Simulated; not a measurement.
# TaGe3: a trial structure relaxed

Aim: relax a trial structure of TaGe3 and see where it ends.

Program: an electronic-structure code. Level of theory: DFT PBE, scalar-relativistic, plane waves, PAW. These are calculated values, not measurements.

## (1) The system as given

The structure is tetragonal, space group P4/mmm (No. 123). The conventional cell has a = 4.164 Å, b = 4.164 Å, c = 4.063 Å, α = 90.00°, β = 90.00°, γ = 90.00°. Around Ta (site symmetry 4/mmm) lie 12 Ge at 2.91 to 2.94 Å. Around Ge (site symmetry mmm) lie 4 Ta at 2.91 Å and 8 Ge at 2.91 to 2.94 Å. Ge (site symmetry 4/mmm) is surrounded by 8 Ge at 2.91 Å and 4 Ta at 2.94 Å.

Structure file:

```cif
data_structure
_symmetry_space_group_name_H-M 'P 1'
_symmetry_Int_Tables_number 1
_cell_length_a 4.1645
_cell_length_b 4.1645
_cell_length_c 4.0625
_cell_angle_alpha 90.000
_cell_angle_beta 90.000
_cell_angle_gamma 90.000
_cell_volume 70.45
loop_
_atom_site_label
_atom_site_type_symbol
_atom_site_fract_x
_atom_site_fract_y
_atom_site_fract_z
_atom_site_occupancy
Ta1 Ta 0.00000 0.00000 0.00000 1
Ge1 Ge 0.00000 0.50000 0.50000 1
Ge2 Ge 0.50000 0.00000 0.50000 1
Ge3 Ge 0.50000 0.50000 0.00000 1
```

The cell is invented: species swapped into a database cell of ZrCd3 (P4/mmm, No. 123), with Ta on the Zr sites and Ge on the Cd sites. The dimensions are guesses.

## (2) A first look at the guess

Input file input.yaml:

```yaml
crystal:
  lattice:
    - [4.16446437, 0.0, 0.0]
    - [0.0, 4.16446437, 0.0]
    - [0.0, 0.0, 4.06250104]
  atoms:
    - { symbol: Ta, position: [0.0, 0.0, 0.0] }
    - { symbol: Ge, position: [0.0, 0.5, 0.5] }
    - { symbol: Ge, position: [0.5, 0.0, 0.5] }
    - { symbol: Ge, position: [0.5, 0.5, 0.0] }
basis:
  ecutwfc: 420
kpoints:
  mp_grid: { grid: [4, 4, 4] }
hamiltonian:
  xc: pbe
scf:
  occupations: { method: gaussian, width: 0.1 }
  lower_state_search: "off"
output:
  forces: true
  stress: true
  eigenvalues: true
```

Run with:

```sh
dft run input.yaml --threads 1 --pin off --max-ram 2560MiB --backend cpu --events-out ev --progress --plain --runs-dir out
```

Log, shortened:

```text
Warning: RAYON_NUM_THREADS=1 ignored (pool sized by the plan → 1); use --threads N
[...]
Pseudopotentials: kind: paw
Pseudopotential: Ta, paw, valence charge 13, recommended cutoff 420 eV (normal), Ta.paw
Pseudopotential: Ge, paw, valence charge 14, recommended cutoff 420 eV (normal), Ge.paw
Functional definition: PBE
[...]
Crystal: 4 atoms, lattice volume = 70.455 Å³
Basis set: ecut = 420 eV, 1357 PW (Γ), exchange–correlation on 60×60×60 points (8 copies of the dense FFT grid, shifted against one another)
Bands: 33, of which v1, the nominal top of the filled ones, is band 28 counted from 1 (27 counted from 0)
Symmetry: 16 space group operations
Space group: P4/mmm (ITA 123), of the structure as read, at distance tolerance 4.1e-5 Å
k-points: 18 of 64
[...]
SCF iter   1: F=—  HF=-22815.457278 eV  |F-HF|=—  |Δ(HF+E_count)|=         —  Δρ=5.92e-3  dr2=2.18e-2  ethr=1.77e-3  ⟨swp⟩=5.5  Hψ=2409  notcnv=0
[...]
SCF iter   7: F=-22815.454372 eV  HF=-22815.454372 eV  |F-HF|=2.07e-8  |Δ(HF+E_count)|=   2.41e-7  Δρ=5.71e-6  dr2=1.55e-8  ethr=1.82e-10  ⟨swp⟩=5.8  Hψ=2466  notcnv=0
[...]
SCF converged after 7 iterations
Free energy (F): -22815.454372 eV
[...]
E sigma→0 (E₀):  -22815.441899 eV
Entropy (-TS):   -0.024945 eV (-6.236 meV/atom)
Fermi energy:    14.555726 eV
[...]
--- Forces (eV/Å), atoms counted from 1 ---
  atom   1  Ta     0.00000000    -0.00000000     0.00000000
  atom   2  Ge     0.00000000     0.00000000     0.00000000
  atom   3  Ge     0.00000000    -0.00000000     0.00000000
  atom   4  Ge     0.00000000     0.00000000     0.00000000
[...]
--- Stress (GPa, compression-positive) ---
        0.407860       0.000000       0.000000
        0.000000       0.407860       0.000000
        0.000000       0.000000      -4.590165
  P = ⅓ Tr σ = -1.2581 GPa (-12.581 kbar)
--- Band table (eV; the first three rows and the last of 18) ---
[...]
```

It took 1.3 s on 1 thread of Intel Xeon 6975P-C (Granite Rapids), shared host; peak memory 0.41 GiB.

Read-out: pressure -1.3 GPa, largest force 0.00 eV/Å, gap on this mesh none (metal). The coarse relaxation is skipped.

[end of part 1 of 2]
